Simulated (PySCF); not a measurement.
# C2H6BNO: core binding energies at several levels of theory

Aim: compute the core binding energies of C2H6BNO (`CC#[N+][BH2-]O`) at several levels, and see how far they spread and what each costs.

Programs: PySCF 2.14.0, with density-fitted response routines of our own. Each step states its level of theory. These are calculated values for one molecule in the gas phase, unless marked as measured. Atoms count from 0, in the outputs and in this text.

### 1 Starting geometry

11 atoms, charge 0, multiplicity 1; geometry from: GFN2-xTB. The atoms were then displaced at random by about 0.01 Å, so the start is not that level's minimum.

Bonds of the start (Å): C0–C1 1.40, C1–N2 1.13, N2–B3 1.64, B3–O4 1.41, C0–H5 1.10, C0–H6 1.11, C0–H7 1.07, B3–H8 1.17, B3–H9 1.19, O4–H10 0.97.

### 2 Optimising the geometry at PBE0-D3(BJ)/def2-SVP

What the job is given:

```
{"job": {"xc": "PBE0", "basis": "def2-SVP", "d3": "d3bj", "grid": 1, "shake": 0.01, "kind": "geom"}, "charge": 0, "multiplicity": 1}
C     -2.145620     0.289020     0.312860
C     -0.839160    -0.162250     0.092230
N      0.208430    -0.554290    -0.094520
B      1.772980    -0.543980    -0.598620
O      2.128300     0.815970    -0.526890
H     -2.781440     0.088920    -0.566030
H     -2.133620     1.392160     0.456630
H     -2.580800    -0.155210     1.185050
H      1.588230    -0.899670    -1.700760
H      2.288050    -1.324990     0.134680
H      2.532760     1.028500     0.329630
```

Launch:

```bash
> OMP_NUM_THREADS=1 python probes_run.py task.json out
```

The driver reads the jobs from task.json and runs them one after another.

The program printed:

```text
step   0  E = -234.20170822  max force = 0.035820
step   1  E = -234.20875868  max force = 0.005045
step   2  E = -234.20908870  max force = 0.004338
step   3  E = -234.20961887  max force = 0.002531
step   4  E = -234.20975772  max force = 0.002442
step   5  E = -234.20982455  max force = 0.001837
step   6  E = -234.20985307  max force = 0.001332
step   7  E = -234.20987398  max force = 0.001788
step   8  E = -234.20977359  max force = 0.002546
step   9  E = -234.20984123  max force = 0.002164
step  10  E = -234.20986599  max force = 0.001941
step  11  E = -234.20926127  max force = 0.008693
step  12  E = -234.20986960  max force = 0.001569
step  13  E = -234.20987390  max force = 0.001298
step  14  E = -234.20987847  max force = 0.001135
step  15  E = -234.20987717  max force = 0.001191
step  16  E = -234.20987645  max force = 0.001179
step  17  E = -234.20987696  max force = 0.001181
step  18  E = -234.20987725  max force = 0.001178
step  19  E = -234.20987765  max force = 0.001175
step  20  E = -234.20987817  max force = 0.001172
step  21  E = -234.20987887  max force = 0.001166
step  22  E = -234.20987974  max force = 0.001158
step  23  E = -234.20988075  max force = 0.001147
step  24  E = -234.20988183  max force = 0.001131
step  25  E = -234.20988261  max force = 0.001116
step  26  E = -234.20988316  max force = 0.001106
step  27  E = -234.20988370  max force = 0.001112
step  28  E = -234.20988425  max force = 0.001165
step  29  E = -234.20988424  max force = 0.001237
step  30  E = -234.20988416  max force = 0.001269
step  31  E = -234.20988417  max force = 0.001264
step  32  E = -234.20988418  max force = 0.001255
step  33  E = -234.20988419  max force = 0.001255
step  34  E = -234.20988420  max force = 0.001253
step  35  E = -234.20988422  max force = 0.001252
step  36  E = -234.20988423  max force = 0.001251
step  37  E = -234.20988428  max force = 0.001250
step  38  E = -234.20988435  max force = 0.001246
step  39  E = -234.20988444  max force = 0.001242
step  40  E = -234.20988462  max force = 0.001236
step  41  E = -234.20988493  max force = 0.001224
step  42  E = -234.20988561  max force = 0.001188
step  43  E = -234.20988563  max force = 0.001199
step  44  E = -234.20988580  max force = 0.001241
step  45  E = -234.20988591  max force = 0.001228
optimisation not converged
```

Wall time 2.1 min (1 thread of Arm Neoverse V1, shared host); peak memory 0.4 GiB.

The steps of the relaxation: (not every step is listed) (the energy doesn't fall at every step)

| step | energy from step 0 (eV) | largest force component (eV/Å) |
| --- | --- | --- |
| 0 | 0.0000 | 1.8419 |
| 1 | -0.1919 | 0.2594 |
| 2 | -0.2008 | 0.2231 |
| 3 | -0.2153 | 0.1301 |
| 4 | -0.2190 | 0.1256 |
| 5 | -0.2209 | 0.0945 |
| 6 | -0.2216 | 0.0685 |
| 7 | -0.2222 | 0.0919 |
| 8 | -0.2195 | 0.1309 |
| 11 | -0.2055 | 0.4470 |
| 14 | -0.2223 | 0.0584 |
| 17 | -0.2223 | 0.0607 |
| 20 | -0.2223 | 0.0603 |
| 23 | -0.2224 | 0.0590 |
| 26 | -0.2225 | 0.0569 |
| 29 | -0.2225 | 0.0636 |
| 32 | -0.2225 | 0.0645 |
| 35 | -0.2225 | 0.0644 |
| 38 | -0.2225 | 0.0641 |
| 40 | -0.2225 | 0.0636 |
| 41 | -0.2225 | 0.0629 |
| 42 | -0.2225 | 0.0611 |
| 43 | -0.2225 | 0.0617 |
| 44 | -0.2225 | 0.0638 |
| 45 | -0.2225 | 0.0631 |

Close pairs (by a distance rule), those that changed most:

| bond | before (Å) | after (Å) | change (Å) |
| --- | --- | --- | --- |
| B3–H8 | 1.173 | 1.227 | +0.055 |
| C0–C1 | 1.400 | 1.447 | +0.048 |
| B3–H9 | 1.189 | 1.233 | +0.044 |
| C0–H7 | 1.071 | 1.099 | +0.028 |
| C1–N2 | 1.134 | 1.150 | +0.016 |
| C0–H6 | 1.113 | 1.100 | -0.013 |
| O4–H10 | 0.971 | 0.959 | -0.012 |
| N2–B3 | 1.644 | 1.654 | +0.010 |

The final coordinates are the input of the step that follows.

The optimisation stopped before it met its thresholds, so this geometry is not quite a stationary point, and what follows inherits that.

| at the end point | value |
| --- | --- |
| point group (found at 0.08 Å tolerance) | C1 |
| rotational constants (GHz, main isotopes) | 22.042, 2.034, 1.926 |
| dipole moment (D) | 7.52 |

### 3 Core holes by ΔSCF: SCAN, X2C

What the job is given:

```
{"job": {"kind": "xps"}, "charge": 0, "multiplicity": 1}
C     -2.276909     0.272740     0.344930
C     -0.888713     0.005908     0.034203
N      0.209880    -0.208548    -0.230903
B      1.793118    -0.471217    -0.630217
O      2.490731     0.753329    -0.488786
H     -2.924913    -0.240941    -0.379868
H     -2.466991     1.354289     0.288836
H     -2.516130    -0.082564     1.357475
H      1.658623    -0.836986    -1.794051
H      2.073141    -1.390785     0.141525
H      2.886130     0.820377     0.382206
```

With the program's defaults for keys left out, this is: delta-SCF UKS SCAN, pcX-2 on the ionised atom, pcseg-1 elsewhere, spin-free X2C.

The program printed:

```text
ground state, core basis on atom 0 (C), 131 functions
  cycle   1  E = -234.50278059  |g| = 7.55e-01
  cycle   2  E = -233.40059929  |g| = 2.18e+00
  cycle   3  E = -234.61345715  |g| = 2.45e-01
  cycle   4  E = -234.62799357  |g| = 1.10e-01
  cycle   5  E = -234.62975993  |g| = 7.54e-02
  cycle   6  E = -234.63095196  |g| = 1.95e-02
  cycle   7  E = -234.63103789  |g| = 3.57e-03
  cycle   8  E = -234.63104090  |g| = 8.23e-04
  cycle   9  E = -234.63104079  |g| = 1.70e-04
  E(ground) = -234.64119557 Eh
hole in C 1s of atom 0
  cycle   1  E = -223.29977761  |g| = 1.50e+00
  cycle   2  E = -213.84520373  |g| = 3.98e+00
  cycle   3  E = -223.23723079  |g| = 1.11e+00
  cycle   4  E = -223.63651043  |g| = 7.10e-01
  cycle   5  E = -223.68175492  |g| = 5.63e-01
  cycle   6  E = -223.84799097  |g| = 7.43e-02
  cycle   7  E = -223.85031408  |g| = 3.78e-02
  cycle   8  E = -223.85110540  |g| = 9.16e-03
  cycle   9  E = -223.85114877  |g| = 5.63e-03
  cycle  10  E = -223.85117336  |g| = 2.18e-03
  cycle  11  E = -223.85118289  |g| = 1.28e-03
  cycle  12  E = -223.85118723  |g| = 7.13e-04
  cycle  13  E = -223.85118890  |g| = 3.35e-04
  E(ion) = -223.86076897 Eh   <S^2> = 0.7696   hole on atom = 1.000   binding energy = 293.350 eV
ground state, core basis on atom 1 (C), 131 functions
  cycle   1  E = -234.63643554  |g| = 6.00e-02
  cycle   2  E = -234.63612834  |g| = 4.40e-02
  cycle   3  E = -234.63581487  |g| = 5.77e-02
  cycle   4  E = -234.63652874  |g| = 1.04e-02
  cycle   5  E = -234.63655691  |g| = 5.24e-04
  cycle   6  E = -234.63655645  |g| = 3.30e-04
  E(ground) = -234.64812104 Eh
hole in C 1s of atom 1
  cycle   1  E = -223.29394129  |g| = 1.50e+00
  cycle   2  E = -218.32347100  |g| = 2.90e+00
  cycle   3  E = -223.14954792  |g| = 1.22e+00
  cycle   4  E = -223.63275753  |g| = 6.90e-01
  cycle   5  E = -223.72071916  |g| = 5.43e-01
  cycle   6  E = -223.84820142  |g| = 1.44e-01
  cycle   7  E = -223.86006798  |g| = 5.35e-02
  cycle   8  E = -223.86176093  |g| = 2.47e-02
  cycle   9  E = -223.86224742  |g| = 6.32e-03
  cycle  10  E = -223.86231445  |g| = 3.86e-03
  cycle  11  E = -223.86235049  |g| = 2.03e-03
  cycle  12  E = -223.86235863  |g| = 1.21e-03
  cycle  13  E = -223.86236009  |g| = 3.33e-04
  E(ion) = -223.87289795 Eh   <S^2> = 0.8517   hole on atom = 1.000   binding energy = 293.209 eV
ground state, core basis on atom 2 (N), 131 functions
  cycle   1  E = -234.64718198  |g| = 7.40e-02
  cycle   2  E = -234.64675309  |g| = 4.96e-02
  cycle   3  E = -234.64597557  |g| = 7.76e-02
  cycle   4  E = -234.64726599  |g| = 8.02e-03
  cycle   5  E = -234.64728060  |g| = 1.36e-03
  cycle   6  E = -234.64728014  |g| = 3.25e-04
  E(ground) = -234.65574310 Eh
hole in N 1s of atom 2
  cycle   1  E = -218.99547480  |g| = 1.86e+00
  cycle   2  E = -213.56541153  |g| = 3.06e+00
  cycle   3  E = -218.54582001  |g| = 1.53e+00
  cycle   4  E = -219.62201554  |g| = 4.04e-01
  cycle   5  E = -219.68098221  |g| = 2.24e-01
  cycle   6  E = -219.70344005  |g| = 4.42e-02
  cycle   7  E = -219.70387746  |g| = 3.81e-02
  cycle   8  E = -219.70465739  |g| = 1.59e-02
  cycle   9  E = -219.70491213  |g| = 5.43e-03
  cycle  10  E = -219.70500485  |g| = 3.53e-03
  cycle  11  E = -219.70507385  |g| = 2.05e-03
  cycle  12  E = -219.70509518  |g| = 1.34e-03
  cycle  13  E = -219.70509880  |g| = 4.75e-04
  E(ion) = -219.71316227 Eh   <S^2> = 0.8213   hole on atom = 1.000   binding energy = 406.608 eV
ground state, core basis on atom 3 (B), 131 functions
  cycle   1  E = -234.62495402  |g| = 5.12e-02
  cycle   2  E = -234.62492571  |g| = 2.91e-02
  cycle   3  E = -234.62508740  |g| = 1.52e-02
  cycle   4  E = -234.62511874  |g| = 1.19e-02
  cycle   5  E = -234.62515035  |g| = 1.22e-03
  cycle   6  E = -234.62515140  |g| = 2.33e-04
  E(ground) = -234.63711540 Eh
hole in B 1s of atom 3
  cycle   1  E = -227.05146326  |g| = 1.17e+00
  cycle   2  E = -226.48873920  |g| = 1.51e+00
  cycle   3  E = -227.31526521  |g| = 5.68e-01
  cycle   4  E = -227.38521958  |g| = 3.90e-01
  cycle   5  E = -227.44719162  |g| = 1.11e-01
  cycle   6  E = -227.45184714  |g| = 3.07e-02
  cycle   7  E = -227.45221812  |g| = 9.70e-03
  cycle   8  E = -227.45226004  |g| = 4.09e-03
  cycle   9  E = -227.45227098  |g| = 9.69e-04
  cycle  10  E = -227.45227253  |g| = 5.75e-04
  cycle  11  E = -227.45227299  |g| = 2.84e-04
  E(ion) = -227.46511700 Eh   <S^2> = 0.7664   hole on atom = 1.000   binding energy = 195.160 eV
ground state, core basis on atom 4 (O), 131 functions
  cycle   1  E = -234.66049826  |g| = 9.64e-02
  cycle   2  E = -234.66013651  |g| = 5.70e-02
  cycle   3  E = -234.66016478  |g| = 5.59e-02
  cycle   4  E = -234.66068080  |g| = 3.84e-03
  cycle   5  E = -234.66068446  |g| = 1.75e-03
  cycle   6  E = -234.66068485  |g| = 4.82e-04
  E(ground) = -234.66844082 Eh
hole in O 1s of atom 4
  cycle   1  E = -214.11273335  |g| = 2.22e+00
  cycle   2  E = -213.82870989  |g| = 2.09e+00
  cycle   3  E = -214.87539773  |g| = 3.78e-01
  cycle   4  E = -214.84756753  |g| = 3.91e-01
  cycle   5  E = -214.91678385  |g| = 5.58e-02
  cycle   6  E = -214.91803837  |g| = 1.68e-02
  cycle   7  E = -214.91819360  |g| = 4.33e-03
  cycle   8  E = -214.91820285  |g| = 1.40e-03
  cycle   9  E = -214.91820403  |g| = 5.24e-04
  cycle  10  E = -214.91820395  |g| = 1.95e-04
  E(ion) = -214.92747751 Eh   <S^2> = 0.7614   hole on atom = 1.000   binding energy = 537.179 eV
```

Run time: 24 s. Hardware: 1 thread of Arm Neoverse V1, shared host; peak memory 0.49 GiB.

The holes in one table. −ε is the ground-state orbital energy:

| hole | stands for | environment | ΔSCF (eV) | −ε (eV) | ⟨S²⟩ |
| --- | --- | --- | --- | --- | --- |
| C1s on C0 | C0 | methyl carbon α to a nitrile | 293.35 | 276.0 | 0.770 |
| C1s on C1 | C1 | nitrilium-type carbon | 293.21 (doubtful) | 276.3 | 0.852 |
| N1s on N2 | N2 | donor nitrogen of a Lewis adduct | 406.61 | 387.7 | 0.821 |
| B1s on B3 | B3 | boron bonded to N, O, 2 H | 195.16 | 179.2 | 0.766 |
| O1s on O4 | O4 | oxygen bonded to B, H | 537.18 | 515.1 | 0.761 |

Doubtful: the ion did not converge, its hole moved, or its ⟨S²⟩ is well above 0.75.

### 4 X-ray photoelectron lines: B3LYP, X2C

Settings changed since step 3:

```diff
@@ -1,2 +1,2 @@
-{"job": {"kind": "xps"}, "charge": 0, "multiplicity": 1}
+{"job": {"kind": "xps", "xc": "B3LYP"}, "charge": 0, "multiplicity": 1}
 C     -2.276909     0.272740     0.344930
```

Method: delta-SCF UKS B3LYP, pcX-2 on the ionised atom, pcseg-1 elsewhere, spin-free X2C.

The program printed:

```text
ground state, core basis on atom 0 (C), 131 functions
  cycle   1  E = -234.62904331  |g| = 7.64e-01
  cycle   2  E = -234.18911409  |g| = 1.61e+00
  cycle   3  E = -234.75344667  |g| = 1.56e-01
  cycle   4  E = -234.75521775  |g| = 1.42e-01
  cycle   5  E = -234.75907247  |g| = 4.36e-02
  cycle   6  E = -234.75948926  |g| = 6.50e-03
  cycle   7  E = -234.75949800  |g| = 1.45e-03
  cycle   8  E = -234.75949820  |g| = 3.54e-04
  E(ground) = -234.75952528 Eh
hole in C 1s of atom 0
  cycle   1  E = -223.43108371  |g| = 1.51e+00
  cycle   2  E = -217.12950019  |g| = 3.33e+00
  cycle   3  E = -223.41268777  |g| = 1.06e+00
  cycle   4  E = -223.86563227  |g| = 5.13e-01
  cycle   5  E = -223.92495896  |g| = 3.30e-01
  cycle   6  E = -223.96930922  |g| = 9.82e-02
  cycle   7  E = -223.97355897  |g| = 1.90e-02
  cycle   8  E = -223.97369844  |g| = 8.99e-03
  cycle   9  E = -223.97374100  |g| = 2.00e-03
  cycle  10  E = -223.97374411  |g| = 6.41e-04
  cycle  11  E = -223.97374447  |g| = 2.43e-04
  E(ion) = -223.97373132 Eh   <S^2> = 0.7591   hole on atom = 1.000   binding energy = 293.496 eV
ground state, core basis on atom 1 (C), 131 functions
  cycle   1  E = -234.76526692  |g| = 4.53e-02
  cycle   2  E = -234.76508873  |g| = 3.51e-02
  cycle   3  E = -234.76509096  |g| = 3.53e-02
  cycle   4  E = -234.76534479  |g| = 6.55e-03
  cycle   5  E = -234.76535504  |g| = 7.06e-04
  cycle   6  E = -234.76535597  |g| = 1.89e-04
  E(ground) = -234.76521164 Eh
hole in C 1s of atom 1
  cycle   1  E = -223.42124193  |g| = 1.51e+00
  cycle   2  E = -218.70475282  |g| = 2.89e+00
  cycle   3  E = -223.38653437  |g| = 1.13e+00
  cycle   4  E = -223.81115264  |g| = 5.94e-01
  cycle   5  E = -223.90272948  |g| = 4.18e-01
  cycle   6  E = -223.96725833  |g| = 1.22e-01
  cycle   7  E = -223.97638122  |g| = 3.59e-02
  cycle   8  E = -223.97695527  |g| = 1.25e-02
  cycle   9  E = -223.97708120  |g| = 4.38e-03
  cycle  10  E = -223.97711578  |g| = 2.42e-03
  cycle  11  E = -223.97713998  |g| = 1.46e-03
  cycle  12  E = -223.97714424  |g| = 5.64e-04
  cycle  13  E = -223.97714457  |g| = 1.28e-04
  E(ion) = -223.97703873 Eh   <S^2> = 0.8014   hole on atom = 1.000   binding energy = 293.561 eV
ground state, core basis on atom 2 (N), 131 functions
  cycle   1  E = -234.77336762  |g| = 6.02e-02
  cycle   2  E = -234.77224126  |g| = 8.07e-02
  cycle   3  E = -234.77330325  |g| = 3.66e-02
  cycle   4  E = -234.77357823  |g| = 3.49e-03
  cycle   5  E = -234.77358133  |g| = 4.36e-04
  E(ground) = -234.77367873 Eh
hole in N 1s of atom 2
  cycle   1  E = -219.12841155  |g| = 1.87e+00
  cycle   2  E = -216.90198587  |g| = 2.73e+00
  cycle   3  E = -219.42422665  |g| = 9.14e-01
  cycle   4  E = -219.68018801  |g| = 6.08e-01
  cycle   5  E = -219.81773702  |g| = 1.42e-01
  cycle   6  E = -219.82265775  |g| = 7.96e-02
  cycle   7  E = -219.82634182  |g| = 1.58e-02
  cycle   8  E = -219.82650537  |g| = 5.24e-03
  cycle   9  E = -219.82653537  |g| = 2.46e-03
  cycle  10  E = -219.82655511  |g| = 1.26e-03
  cycle  11  E = -219.82656169  |g| = 6.30e-04
  cycle  12  E = -219.82656354  |g| = 2.74e-04
  E(ion) = -219.82659129 Eh   <S^2> = 0.7708   hole on atom = 1.000   binding energy = 406.731 eV
ground state, core basis on atom 3 (B), 131 functions
  cycle   1  E = -234.75590862  |g| = 4.38e-02
  cycle   2  E = -234.75540725  |g| = 5.84e-02
  cycle   3  E = -234.75597978  |g| = 2.55e-02
  cycle   4  E = -234.75611166  |g| = 6.52e-03
  cycle   5  E = -234.75612401  |g| = 8.60e-04
  cycle   6  E = -234.75612364  |g| = 2.37e-04
  E(ground) = -234.75652123 Eh
hole in B 1s of atom 3
  cycle   1  E = -227.16534303  |g| = 1.17e+00
  cycle   2  E = -226.83484221  |g| = 1.33e+00
  cycle   3  E = -227.48700339  |g| = 4.56e-01
  cycle   4  E = -227.53069464  |g| = 3.18e-01
  cycle   5  E = -227.57054160  |g| = 7.10e-02
  cycle   6  E = -227.57239159  |g| = 2.00e-02
  cycle   7  E = -227.57254954  |g| = 5.09e-03
  cycle   8  E = -227.57256352  |g| = 1.07e-03
  cycle   9  E = -227.57256487  |g| = 4.23e-04
  E(ion) = -227.57297483 Eh   <S^2> = 0.7582   hole on atom = 1.000   binding energy = 195.474 eV
ground state, core basis on atom 4 (O), 131 functions
  cycle   1  E = -234.78851235  |g| = 6.55e-02
  cycle   2  E = -234.78846019  |g| = 2.51e-02
  cycle   3  E = -234.78840255  |g| = 3.09e-02
  cycle   4  E = -234.78856325  |g| = 4.72e-03
  cycle   5  E = -234.78856709  |g| = 1.23e-03
  cycle   6  E = -234.78856906  |g| = 1.20e-04
  E(ground) = -234.78894828 Eh
hole in O 1s of atom 4
  cycle   1  E = -214.25533603  |g| = 2.23e+00
  cycle   2  E = -214.04869088  |g| = 2.06e+00
  cycle   3  E = -215.02938347  |g| = 2.96e-01
  cycle   4  E = -215.03126176  |g| = 2.32e-01
  cycle   5  E = -215.05400250  |g| = 3.45e-02
  cycle   6  E = -215.05447113  |g| = 6.92e-03
  cycle   7  E = -215.05449621  |g| = 1.98e-03
  cycle   8  E = -215.05449818  |g| = 5.55e-04
  cycle   9  E = -215.05449832  |g| = 2.53e-04
  E(ion) = -215.05500767 Eh   <S^2> = 0.7566   hole on atom = 1.000   binding energy = 536.988 eV
```

Run time: 26 s. Hardware: 1 thread of Arm Neoverse V1, shared host; peak memory 0.48 GiB.

The holes in one table. −ε is the ground-state orbital energy:

| hole | stands for | environment | ΔSCF (eV) | −ε (eV) | ⟨S²⟩ |
| --- | --- | --- | --- | --- | --- |
| C1s on C0 | C0 | methyl carbon α to a nitrile | 293.50 | 279.4 | 0.759 |
| C1s on C1 | C1 | nitrilium-type carbon | 293.56 | 279.8 | 0.801 |
| N1s on N2 | N2 | donor nitrogen of a Lewis adduct | 406.73 | 391.6 | 0.771 |
| B1s on B3 | B3 | boron bonded to N, O, 2 H | 195.47 | 182.8 | 0.758 |
| O1s on O4 | O4 | oxygen bonded to B, H | 536.99 | 519.3 | 0.757 |

[end of part 1 of 3]
